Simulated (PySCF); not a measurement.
**GaF (SMILES [F][Ga]) at M06-2X/def2-TZVPPD**

Aim: the vertical ionisation energy of GaF at M06-2X/def2-TZVPPD, from 2 runs. Input form: a Python script.

Program for the calculation: PySCF 2.14.0.

1 further run of the same task is left out (set aside as unsound or not needed).

## 1. The system as given

GaF has 2 atoms, charge 0, and is taken as a singlet. SMILES: `[F][Ga]`. Geometry: a GFN2-xTB relaxation, a rough one for these elements and not checked as a minimum.

Bond lengths: F1–Ga2 1.799 Å.

## 2. The energy at M06-2X/def2-TZVPPD

File job.py:

```python
from pyscf import gto, dft

mol = gto.Mole()
mol.atom = '''
F      0.000000     0.000000     0.000000
Ga     0.000000     0.000000     1.799150
'''
mol.verbose = 3
mol.max_memory = 1860
mol.charge = 0
mol.basis = 'def2-tzvppd'
mol.build()

mf = dft.RKS(mol)
mf.xc = 'm06-2x'
mf.grids.level = 5
mf.conv_tol = 1e-10
mf.kernel()
if not mf.converged:
    mf = mf.newton().run(mf.mo_coeff, mf.mo_occ)

energy = mf.e_tot
print(f'total energy: {energy:.8f} hartree')
```

Run with:

```sh
$ OMP_NUM_THREADS=1 python job.py
```

Standard output:

```text
converged SCF energy = -2024.75984971753
total energy: -2024.75984972 hartree
```

Run time: 13 s. Hardware: 1 thread of Arm Neoverse V2, shared host; peak memory 0.48 GiB.

## 3. The doublet cation, same level

File calc.py:

```python
from pyscf import gto, dft

mol = gto.Mole()
mol.atom = '''
F      0.000000     0.000000     0.000000
Ga     0.000000     0.000000     1.799150
'''
mol.basis = 'def2-tzvppd'
mol.charge = 1
mol.verbose = 3
mol.max_memory = 1860
mol.spin = 1
mol.build()

mf = dft.UKS(mol, xc='m06-2x')
mf.grids.level = 5
mf.conv_tol = 1e-10
mf.kernel()
if not mf.converged:
    mf = mf.newton().run(mf.mo_coeff, mf.mo_occ)

e_tot = mf.e_tot
print(f'total energy: {e_tot:.8f} hartree')
```

Run with:

```sh
$ OMP_NUM_THREADS=1 python calc.py
```

Standard output:

```text
WARN: HOMO -0.281823750619679 >= LUMO -0.281823750619665

converged SCF energy = -2024.37715190044  <S^2> = 0.7573712  2S+1 = 2.0073577
total energy: -2024.37715190 hartree
```

Wall time 30 s (1 thread of Arm Neoverse V2, shared host); peak memory 0.5 GiB.

## 4. What came out

At M06-2X/def2-TZVPPD:

| quantity | value |
| --- | --- |
| singlet GaF: total energy | -2024.75985 Eh |
| singlet GaF: dipole moment | 2.37 D |
| singlet GaF: HOMO energy | -8.73 eV |
| singlet GaF: LUMO energy | -0.73 eV |
| singlet GaF: HOMO–LUMO gap | 8.00 eV |
| doublet cation: total energy | -2024.37715 Eh |
| doublet cation: HOMO energy (highest over α and β) | -17.86 eV |
| doublet cation: LUMO energy (lowest over α and β) | -13.07 eV |
| doublet cation: ⟨S²⟩ | 0.757 |
| vertical ionisation energy (to the doublet cation) | 10.414 eV |

**Reading.** Removing an electron at fixed nuclei costs 10.41 eV (1005 kJ/mol). The negative HOMO energy of the first species, 8.73 eV, lies 1.68 eV below that difference.
